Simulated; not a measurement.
**Gd: spin states**

Aim: hold the cell of Gd and change the physics step by step: no spin polarisation; the two moments start opposed.

Program: an electronic-structure code. Level of theory: DFT, at the level named in each step. These are calculated values, not measurements.

1 further run of the same task is left out (set aside as unsound or not needed).

**1. Starting point**

The structure is hexagonal, space group P6_3/mmc (No. 194). The conventional cell has a = 3.649 Å, b = 3.649 Å, c = 5.837 Å, α = 90.00°, β = 90.00°, γ = 120.00°. Gd (site symmetry -6m2) has 12 Gd at 3.60 to 3.65 Å as nearest neighbours.

As a file:

```
Gd
1.0
     3.64850    0.00000    0.00000
    -1.82425    3.15970    0.00000
     0.00000    0.00000    5.83659
Gd
2
Direct
  0.33333 0.66667 0.25000
  0.66667 0.33333 0.75000
```

The structure (hcp type) was typed from a prototype and relaxed by PAW; whether it is the ground state wasn't tested.

Atoms are numbered in the order of the input: Gd1, Gd2.

**2. No spin polarisation, LAPW**

File input.yaml:

```yaml
crystal:
  lattice:
    - [3.6485016576, 0.0, 0.0]
    - [-1.8242508288, 3.1596951212, 0.0]
    - [0.0, 0.0, 5.8365912269]
  atoms:
    - { symbol: Gd, position: [0.3333333333, 0.6666666667, 0.25] }
    - { symbol: Gd, position: [0.6666666667, 0.3333333333, 0.75] }
kpoints:
  mp_grid: { grid: [14, 14, 8] }
scf:
  occupations: { method: fermi_dirac, width: 0.05 }
hamiltonian:
  xc: pbe
  pseudopotentials: { kind: all_electron, lapw: { basis_error: 0.001 } }
output:
  forces: true
  stress: true
  eigenvalues: true
  dos: { projected: true, de: 0.2, e_range: [-14, 8] }
```

The run is started by

```
dft run input.yaml --threads 1 --pin off --max-ram 3072MiB --backend cpu --events-out ev --progress --plain --runs-dir out
```

What it wrote (excerpt; [...] marks lines left out):

```text
Gd: projections on atomic orbitals take those of the free atom 1s2 2s2 2p6 3s2 3p6 3d10 4s2 4p6 4d10 4f7 5s2 5p6 5d1 6s2, of charge +0.00 (hamiltonian.pseudopotentials.projection_atoms)
LAPW: plane waves up to 6.338 Å⁻¹, error target 1.0e-3 eV per atom; small_component_spin mean_spin; Gd in spheres of 1.800 Å, 28 of its electrons in bands, Dirac shells []
band count auto-derived: 40 (N_el = 56.0; filled up to band 28; 34 by the electrons, moments and atoms)
[...]
Pseudopotentials: kind: all_electron
Pseudopotential: Gd, LAPW, valence charge 28, Koelling and Harmon's equation, gaussian nucleus
Functional definition: PBE
[...]
Crystal: 2 atoms, lattice volume = 67.285 Å³
Basis set: ecut = 153.04755835379765 eV, 287 PW (Γ), exchange–correlation at level 2
Bands: 40, of which v1, the nominal top of the filled ones, is band 28 counted from 1 (27 counted from 0)
Symmetry: 24 space group operations
Space group: P63/mmc (ITA 194), of the structure as read, at distance tolerance 4.1e-5 Å
k-points: 120 of 1568
[...]
SCF iter   1: F=—  HF=-613378.129389 eV  |F-HF|=—  |Δ(HF+E_count)|=         —  Δρ=3.68e-2  dr2=9.16e-1  ethr=1.64e-3  ⟨swp⟩=2.0  Hψ=29519  notcnv=0
[...]
the basis was enlarged: its passes take 1.6 MiB over the memory plan, 1 of 1 planned eigensolver slots
[...]
SCF iter  22: F=-613371.912421 eV  HF=-613371.912421 eV  |F-HF|=4.42e-9  |Δ(HF+E_count)|=   3.36e-7  Δρ=6.12e-6  dr2=2.62e-8  ethr=5.50e-10  ⟨swp⟩=2.0  Hψ=14926  notcnv=0
[...]
SCF converged after 22 iterations
Free energy (F): -613371.912421 eV
[...]
E sigma→0 (E₀):  -613371.600800 eV
Entropy (-TS):   -0.623242 eV (-311.621 meV/atom)
Fermi energy:    13.625801 eV
[...]
--- Forces (eV/Å), atoms counted from 1 ---
  atom   1  Gd    -0.00000000    -0.00000000     0.00000000
  atom   2  Gd     0.00000000     0.00000000    -0.00000000
[...]
--- Stress (GPa, compression-positive) ---
       -2.623556       0.000000       0.000000
        0.000000      -2.623556      -0.000000
        0.000000      -0.000000      -2.348417
  P = ⅓ Tr σ = -2.5318 GPa (-25.318 kbar)
--- Band table (eV; the first three rows and the last of 120) ---
[...]
```

Run time: 47 s. Hardware: 1 thread, shared host.

In short: pressure -2.53 GPa; no gap.

**3. No spin polarisation, PAW**

input.yaml, as its differences from that of step 2:

```diff
@@ -14,3 +14,3 @@
   xc: pbe
-  pseudopotentials: { kind: all_electron, lapw: { basis_error: 0.001 } }
+  pseudopotentials: { kind: paw }
 output:
@@ -19,2 +19,6 @@
   eigenvalues: true
-  dos: { projected: true, de: 0.2, e_range: [-14, 8] }
+  efg: { contact_densities: true }
+  write_density: true
+  write_potential: true
+  elf: true
+  volumetric_format: npy
```

The run is started by

```
dft run input.yaml --threads 1 --pin off --max-ram 3072MiB --backend cpu --events-out ev --progress --plain --runs-dir out
```

What it wrote (excerpt; [...] marks lines left out):

```text
band count auto-derived: 30 (N_el = 36.0; filled up to band 18; 22 by the electrons, moments and atoms)
Gd: output.efg is read without spin–orbit coupling, which moves field gradients at and beside such atoms by some per cent and up to a factor of two; PAW files take it under magnetization.noncollinear and magnetization.spin_orbit
[...]
Pseudopotentials: kind: paw
Pseudopotential: Gd, paw, valence charge 18, recommended cutoff 420 eV (normal)
[... 1 set-up line as earlier in the session ...]
[...]
Crystal: 2 atoms, lattice volume = 67.285 Å³
Basis set: ecut = 420 eV, 1315 PW (Γ), exchange–correlation on 50×50×80 points (8 copies of the dense FFT grid, shifted against one another)
Bands: 30, of which v1, the nominal top of the filled ones, is band 18 counted from 1 (17 counted from 0)
[... 2 set-up lines as earlier in the session ...]
[...]
SCF converged after 16 iterations
Free energy (F): -18649.789947 eV
[...]
E sigma→0 (E₀):  -18649.478325 eV
Entropy (-TS):   -0.623245 eV (-311.623 meV/atom)
Fermi energy:    11.638470 eV
[...]
--- Forces (eV/Å), atoms counted from 1 ---
  atom   1  Gd    -0.00000000     0.00000000    -0.00000000
  atom   2  Gd    -0.00000000    -0.00000000     0.00000000
[...]
--- Stress (GPa, compression-positive) ---
       -2.657977       0.000000       0.000000
        0.000000      -2.657977       0.000000
        0.000000       0.000000      -2.377476
  P = ⅓ Tr σ = -2.5645 GPa (-25.645 kbar)
--- PAW observables at the nuclei: V_zz in 10²¹ V/m², potentials from the cell's mean, atoms counted from 1 ---
  atom   1  Gd V_zz =    +0.818605   η = 0.0000   by run symmetry: allowed
            electrostatic potential = -11778.022696 V   contact ρ = 3982677.401058 e/Å³
  atom   2  Gd V_zz =    +0.818605   η = 0.0000   by run symmetry: allowed
            electrostatic potential = -11778.022696 V   contact ρ = 3982677.401058 e/Å³
--- Band table (eV; the first three rows and the last of 120) ---
[...]
```

It took 17 s on 1 thread, shared host.

This run gives: pressure -2.56 GPa; no gap; Vzz Gd1 0.82 (η = 0.00) (10²¹ V/m²).

**4. The two moments start opposed, LAPW**

File input.yaml:

```yaml
crystal:
  lattice:
    - [3.6485016576, 0.0, 0.0]
    - [-1.8242508288, 3.1596951212, 0.0]
    - [0.0, 0.0, 5.8365912269]
  atoms:
    - { symbol: Gd, position: [0.3333333333, 0.6666666667, 0.25], spin: 7.0 }
    - { symbol: Gd, position: [0.6666666667, 0.3333333333, 0.75], spin: -7.0 }
magnetization:
  spin_polarized: true
kpoints:
  mp_grid: { grid: [14, 14, 8] }
scf:
  occupations: { method: fermi_dirac, width: 0.05 }
hamiltonian:
  xc: pbe
  pseudopotentials: { kind: all_electron, lapw: { basis_error: 0.001 } }
output:
  forces: true
  stress: true
  eigenvalues: true
  populations: true
```

The run is started by

```
dft run input.yaml --threads 1 --pin off --max-ram 3072MiB --backend cpu --events-out ev --progress --plain --runs-dir out
```

What it wrote (excerpt; [...] marks lines left out):

```text
Gd: projections on atomic orbitals take those of the free atom 1s2 2s2 2p6 3s2 3p6 3d10 4s2 4p6 4d10 4f7 5s2 5p6 5d1 6s2, of charge +0.00 (hamiltonian.pseudopotentials.projection_atoms)
LAPW: plane waves up to 6.338 Å⁻¹, error target 1.0e-3 eV per atom; small_component_spin mean_spin; Gd in spheres of 1.800 Å, 28 of its electrons in bands, Dirac shells []
[...]
[... 3 set-up lines as earlier in the session ...]
[...]
Crystal: 2 atoms, lattice volume = 67.285 Å³
Basis set: ecut = 153.04755835379765 eV, 287 PW (Γ), exchange–correlation at level 2
Bands: 42, of which v1, the nominal top of the filled ones, is band 28 counted from 1 (27 counted from 0)
Symmetry: 12 space group operations
Space group: P-6m2 (ITA 187), of the structure as read, at distance tolerance 4.1e-5 Å
[...]
Absolute magnetization: 14.8798 μB (∫|ρ↑−ρ↓|)
Spin contamination: 7.2649 ħ² per cell (⟨S²⟩ above its minimum at these occupations)
Per-site moments (μB) at R_I (Å): [(7.33763499713983, 1.7995580718998048), (-7.33770065802614, 1.7995580718998048)]
Free energy (F): -613386.586219 eV
[...]
E sigma→0 (E₀):  -613386.572015 eV
Entropy (-TS):   -0.028407 eV (-14.203 meV/atom)
Fermi energy:    13.922106 eV
[...]
--- Forces (eV/Å), atoms counted from 1 ---
  atom   1  Gd    -0.00000000    -0.00000000     0.00000000
  atom   2  Gd     0.00000000     0.00000000    -0.00000000
[...]
--- Stress (GPa, compression-positive) ---
       -0.761888       0.000000      -0.000000
        0.000000      -0.761888       0.000000
       -0.000000       0.000000      -0.590685
  P = ⅓ Tr σ = -0.7048 GPa (-7.048 kbar)
--- Band table (eV; the first three rows and the last of 240) ---
[...]
--- Löwdin populations: 2 sites ---
  site symbol       q [e]    m [muB]
     0     Gd     63.9644     7.4819
     1     Gd     63.9643    -7.4819
  spilling = 0.000557 (of n_electrons = 128.000000)
```

Run time: 2.1 min. Hardware: 1 thread, shared host.

In short: pressure -0.70 GPa; no gap; spin moments Gd1 7.34, Gd2 -7.34 μB.

**5. The two moments start opposed, PAW**

input.yaml, as its differences from that of step 4:

```diff
@@ -16,3 +16,3 @@
   xc: pbe
-  pseudopotentials: { kind: all_electron, lapw: { basis_error: 0.001 } }
+  pseudopotentials: { kind: paw }
 output:
@@ -21,2 +21,7 @@
   eigenvalues: true
+  efg: { contact_densities: true }
   populations: true
+  write_density: true
+  write_potential: true
+  elf: true
+  volumetric_format: npy
```

The run is started by

```
dft run input.yaml --threads 1 --pin off --max-ram 3072MiB --backend cpu --events-out ev --progress --plain --runs-dir out
```

What it wrote:

```text
Gd: projections on atomic orbitals take those of the free atom [Kr 4d10] 4f7 5s2 5p6 5d1 6s2, of charge +0.00 (hamiltonian.pseudopotentials.projection_atoms); the dataset's partial waves leave at most 2.5e-4 of an orbital's norm unspanned inside its sphere
Gd: output.efg is read without spin–orbit coupling, which moves field gradients at and beside such atoms by some per cent and up to a factor of two; PAW files take it under magnetization.noncollinear and magnetization.spin_orbit
Engine: dft
[... 3 set-up lines as earlier in the session ...]
  parameter kappa = 0.804
  parameter beta = 0.06672455060314922
  exchange = pbe_x(kappa = kappa, mu = beta*pi^2/3)
  correlation = pbe_c(beta = beta)
Crystal: 2 atoms, lattice volume = 67.285 Å³
Basis set: ecut = 420 eV, 1315 PW (Γ), exchange–correlation on 50×50×80 points (8 copies of the dense FFT grid, shifted against one another)
Bands: 30, of which v1, the nominal top of the filled ones, is band 18 counted from 1 (17 counted from 0)
[... 2 set-up lines as earlier in the session ...]
Magnetic group: BNS 194.267 (UNI 1497), of the structure as read, at distance tolerance 4.1e-5 Å
k-points: 120 of 1568 (time reversal used)
Non-local potential: Gd, projectors of the file, l = 0: 3, l = 1: 2, l = 2: 2, l = 3: 3
PAW form: soft (Blöchl's): semilocal exchange-correlation on the pseudo side does not see the compensation charge
PAW one-centre angular grid: Gd, 590 points (default); XC on 64 Gauss nodes
Initial density: superposition of atomic densities (chi_scale 0.1, normalization cell)
Starting moments: Σ|m| = 14 μB on 2 of 2 sites
Starting magnetic order: antiferromagnet; an inversion exchanges its spin sublattices: spin-degenerate at every k-point
Initial wavefunctions: pseudopotential atomic-orbital guess
Functional: x = pbe(κ = 0.804, μ = 0.2195149727645171), c = pbe(β = 0.06672455060314922)
iter 1 solved again at ethr=9.90e-4 eV; its pass at ethr=3.10e-3 eV (dr2=3.56e-1 eV) is discarded
SCF iter   1: F=—  HF=-18664.013000 eV  |F-HF|=—  |Δ(HF+E_count)|=         —  Δρ=2.08e-2 (↑2.08e-2 ↓2.08e-2)  dr2=3.56e-1  dr2_m=1.88e-1  M=-0.000 μB ∫|m|=14.212 μB  β_m=0.30  ethr=9.90e-4  ⟨swp⟩=1.3  Hψ=35378  notcnv=0
Mixer restart at iter 1: flushing history
preconditioner: auto → Kerker (q_TF=auto, 2.458 Å⁻¹)  [metal: Δε(μ)=0.005 eV  Ē_g=11.043 eV  σ=0.050 eV  W_gap=0.02  n_scr=22 (ndim 8)  ℏωp=25.6 eV  f_vac=0.000  D(μ)=5.66/eV (n_scr^D=66)]
spin=Collinear: Kerker preconditioning applied to the charge; magnetization (m = ρ↑ − ρ↓) channel mixes plain (no charge-response kernel on spin).
SCF iter   2: F=—  HF=-18664.139428 eV  |F-HF|=—  |Δ(HF+E_count)|=   1.26e-1  Δρ=1.76e-2 (↑1.76e-2 ↓1.76e-2)  dr2=2.65e-1  dr2_m=1.35e-1  M=0.000 μB ∫|m|=14.299 μB  β_m=0.39  ethr=9.88e-4  ⟨swp⟩=2.0  Hψ=8536  notcnv=0  defer=2
SCF iter   3: F=—  HF=-18664.398873 eV  |F-HF|=—  |Δ(HF+E_count)|=   2.59e-1  Δρ=7.70e-3 (↑7.70e-3 ↓7.70e-3)  dr2=7.38e-2  dr2_m=2.18e-2  M=0.000 μB ∫|m|=14.621 μB  β_m=0.58  ethr=7.37e-4  ⟨swp⟩=3.0  Hψ=18914  notcnv=0  defer=26
SCF iter   4: F=—  HF=-18664.459139 eV  |F-HF|=—  |Δ(HF+E_count)|=   6.03e-2  Δρ=1.78e-3 (↑1.78e-3 ↓1.78e-3)  dr2=3.36e-3  dr2_m=6.21e-4  M=0.000 μB ∫|m|=14.831 μB  β_m=0.74  ethr=2.05e-4  ⟨swp⟩=3.0  Hψ=17412  notcnv=0  defer=24
SCF iter   5: F=—  HF=-18664.463028 eV  |F-HF|=—  |Δ(HF+E_count)|=   3.89e-3  Δρ=5.99e-4 (↑5.99e-4 ↓5.98e-4)  dr2=9.24e-4  dr2_m=8.29e-5  M=0.000 μB ∫|m|=14.856 μB  β_m=0.75  ethr=9.34e-6  ⟨swp⟩=2.9  Hψ=16383  notcnv=0  defer=22
SCF iter   6: F=—  HF=-18664.463241 eV  |F-HF|=—  |Δ(HF+E_count)|=   2.13e-4  Δρ=2.68e-4 (↑2.68e-4 ↓2.66e-4)  dr2=5.34e-5  dr2_m=2.70e-5  M=-0.000 μB ∫|m|=14.870 μB  β_m=0.88  ethr=2.57e-6  ⟨swp⟩=2.0  Hψ=13446  notcnv=0  defer=22
SCF iter   7: F=—  HF=-18664.463324 eV  |F-HF|=—  |Δ(HF+E_count)|=   8.30e-5  Δρ=9.75e-5 (↑9.75e-5 ↓9.40e-5)  dr2=1.98e-6  dr2_m=4.88e-6  M=-0.000 μB ∫|m|=14.881 μB  β_m=0.86  ethr=1.48e-7  ⟨swp⟩=2.1  Hψ=11760  notcnv=0  defer=22
SCF iter   8: F=—  HF=-18664.463338 eV  |F-HF|=—  |Δ(HF+E_count)|=   1.33e-5  Δρ=3.90e-5 (↑3.76e-5 ↓3.90e-5)  dr2=4.52e-7  dr2_m=7.78e-7  M=-0.000 μB ∫|m|=14.881 μB  β_m=0.93  ethr=5.50e-9  ⟨swp⟩=2.0  Hψ=11712  notcnv=0  defer=22
SCF iter   9: F=—  HF=-18664.463344 eV  |F-HF|=—  |Δ(HF+E_count)|=   6.01e-6  Δρ=1.80e-5 (↑1.80e-5 ↓1.75e-5)  dr2=3.92e-7  dr2_m=1.20e-7  M=-0.000 μB ∫|m|=14.883 μB  β_m=0.81  ethr=1.25e-9  ⟨swp⟩=3.0  Hψ=12462  notcnv=0  defer=22
SCF iter  10: F=—  HF=-18664.463344 eV  |F-HF|=—  |Δ(HF+E_count)|=   6.70e-7  Δρ=9.97e-6 (↑9.97e-6 ↓9.30e-6)  dr2=5.73e-8  dr2_m=4.52e-8  M=-0.000 μB ∫|m|=14.884 μB  β_m=0.90  ethr=1.09e-9  ⟨swp⟩=2.0  Hψ=11674  notcnv=0  defer=22
SCF iter  11: F=-18664.463345 eV  HF=-18664.463345 eV  |F-HF|=3.72e-8  |Δ(HF+E_count)|=   4.63e-7  Δρ=4.28e-6 (↑4.28e-6 ↓4.19e-6)  dr2=1.19e-8  dr2_m=8.89e-9  M=0.000 μB ∫|m|=14.884 μB  ethr=1.59e-10  ⟨swp⟩=7.7  Hψ=47014  notcnv=0
SCF 1 converged in 11 iterations: F = -18664.463345 eV  dr2 = 1.19e-8
SCF converged after 11 iterations
Magnetization: 0.0000 μB (18.0000 up, 18.0000 down)
Absolute magnetization: 14.8842 μB (∫|ρ↑−ρ↓|, with the PAW one-centre terms)
Spin contamination: 7.2664 ħ² per cell (⟨S²⟩ above its minimum at these occupations)
Per-site moments (μB) at R_I (Å): [(7.25571980088632, 1.4846354314401413), (-7.255715349534511, 1.4846354314401413)]
Free energy (F): -18664.463345 eV
Harris-Foulkes:  -18664.463345 eV  (|F-HF|=3.72e-8)
Internal energy: -18664.434921 eV  (E = F + TS)
E sigma→0 (E₀):  -18664.449133 eV
Entropy (-TS):   -0.028424 eV (-14.212 meV/atom)
Fermi energy:    11.967364 eV
--- Per-component energies (eV) ---
  E_band       = -70.534066
  E_kinetic    = 802.943453
  E_local      = -4278.549439  (includes V_loc(G=0)·N_el)
  E_nonlocal   = 581.622772
  E_hartree    = 1768.247366
  E_xc         = -464.761941
  E_vxc        = -503.559025  (∫ρ·V_xc dr)
  E_paw        = -12900.182119  (= ΣΔE_a)
  E_vpaw       = -209.483539  (= ΣTr[D̂ρ^β])
  E_aug_tail   = 0.000000  (compensation charges beyond the density's cutoff)
  E_ewald      = -4173.755013
  E_smearing   = -0.028424  (= −TS)
  E_closure    = 0.000000  (closes the sum)
  Σ components = -18664.463345   (vs F -18664.463345, Δ=0.00e0)
--- Forces (eV/Å), atoms counted from 1 ---
  atom   1  Gd    -0.00000000    -0.00000000     0.00000000
  atom   2  Gd     0.00000000     0.00000000    -0.00000000
  max |Σ_I F_I| component: 0.00e0 eV/Å
--- Stress (GPa, compression-positive) ---
       -0.769142       0.000000      -0.000000
        0.000000      -0.769142      -0.000000
       -0.000000      -0.000000      -0.585971
  P = ⅓ Tr σ = -0.7081 GPa (-7.081 kbar)
--- PAW observables at the nuclei: V_zz in 10²¹ V/m², potentials from the cell's mean, atoms counted from 1 ---
  atom   1  Gd V_zz =    +1.613058   η = 0.0000   by run symmetry: allowed
            electrostatic potential = -11776.224190 V   contact ρ = 3982720.403150 e/Å³   contact ρ_s (e/Å³): all electrons +10.096867, valence +81.564231
  atom   2  Gd V_zz =    +1.612908   η = 0.0000   by run symmetry: allowed
            electrostatic potential = -11776.224743 V   contact ρ = 3982720.402058 e/Å³   contact ρ_s (e/Å³): all electrons -10.097080, valence -81.564307
--- Band table (eV; the first three rows and the last of 240) ---
  k-point 0 ↑: bands = ["-33.1428", "-29.9969", "-10.6291", "-10.3432", "-10.3432", "-8.2170", "-7.9281", "-7.9281", "7.2859", "7.3836", "7.3948", "7.3948", "7.4148", "7.4303", "7.4303", "7.4344", "10.0769", "12.4198", "12.4582", "12.5486", "12.5486", "12.6321", "12.6321", "12.7605", "13.5117", "13.6210", "13.6210", "14.1050", "14.8708", "14.8708"]
  k-point 1 ↑: bands = ["-33.1428", "-29.9969", "-10.6219", "-10.3431", "-10.3431", "-8.2287", "-7.9283", "-7.9283", "7.2911", "7.3952", "7.3952", "7.4139", "7.4303", "7.4303", "7.4344", "7.4863", "10.0371", "12.3979", "12.4499", "12.5505", "12.5505", "12.6416", "12.6416", "12.7605", "13.3787", "13.5679", "13.5679", "14.0203", "14.6795", "14.6795"]
  k-point 2 ↑: bands = ["-33.1427", "-29.9972", "-10.6045", "-10.3427", "-10.3427", "-8.2571", "-7.9288", "-7.9288", "7.2943", "7.3960", "7.3960", "7.4117", "7.4302", "7.4302", "7.4344", "7.7897", "9.8769", "12.3119", "12.4396", "12.5575", "12.5575", "12.6621", "12.6621", "12.7605", "13.1591", "13.4683", "13.4683", "13.7944", "14.4295", "14.4295"]
  k-point 119 ↓: bands = ["-33.1028", "-29.9472", "-10.7223", "-10.6443", "-10.5172", "-8.3596", "-8.2747", "-8.1636", "7.3205", "7.3868", "7.3969", "7.3982", "7.4087", "7.4116", "7.4607", "11.2702", "11.3506", "11.7046", "11.9578", "12.1094", "12.5527", "12.6023", "12.6352", "12.6934", "12.7250", "12.8490", "12.8535", "13.2846", "14.9027", "15.2009"]
--- Löwdin populations: 2 sites ---
  site symbol       q [e]    m [muB]
     0     Gd     17.9636     7.4822
     1     Gd     17.9636    -7.4822
  spilling = 0.002024 (of n_electrons = 36.000000)
```

Wall time 55 s (1 thread, shared host).

In short: pressure -0.71 GPa; no gap; spin moments Gd1 7.26, Gd2 -7.26 μB.

**6. Side by side**

```
                                run  F from the method's first row (meV/atom)  pressure (GPa)  moment Gd1 (μB)  Vzz Gd1 (10²¹ V/m²)  SCF cycles, all passes
         no spin polarisation, LAPW                                       0.0           -2.53                –                    –                      22
          no spin polarisation, PAW                                       0.0           -2.56                –                 0.82                      16
the two moments start opposed, LAPW                                   -7336.9           -0.70             7.34                    –                      12
 the two moments start opposed, PAW                                   -7336.7           -0.71             7.26                    –                      11
```

**7. Results**

| quantity | value |
| --- | --- |
| lowest state (LAPW) | the two moments start opposed |
| next state above it (LAPW) | 7336.9 meV/atom |
| lowest state (PAW) | the two moments start opposed |
| next state above it (PAW) | 7336.7 meV/atom |
| pressure, no spin polarisation, LAPW | -2.53 GPa |
| pressure, the two moments start opposed, LAPW | -0.70 GPa |

**Reading.** By LAPW the lowest of these runs is the one with the two moments start opposed, 7336.9 meV/atom under the next. By PAW the lowest of these runs is the one with the two moments start opposed, 7336.7 meV/atom under the next. Switching spin off moves the pressure by -1.8 GPa: moments push the lattice apart. Other magnetic orders may lie lower; this is the state that the run reached. Spin-orbit coupling is left out, though the cell holds Gd; in elements this heavy it can shift bands and gaps by tenths of an eV.
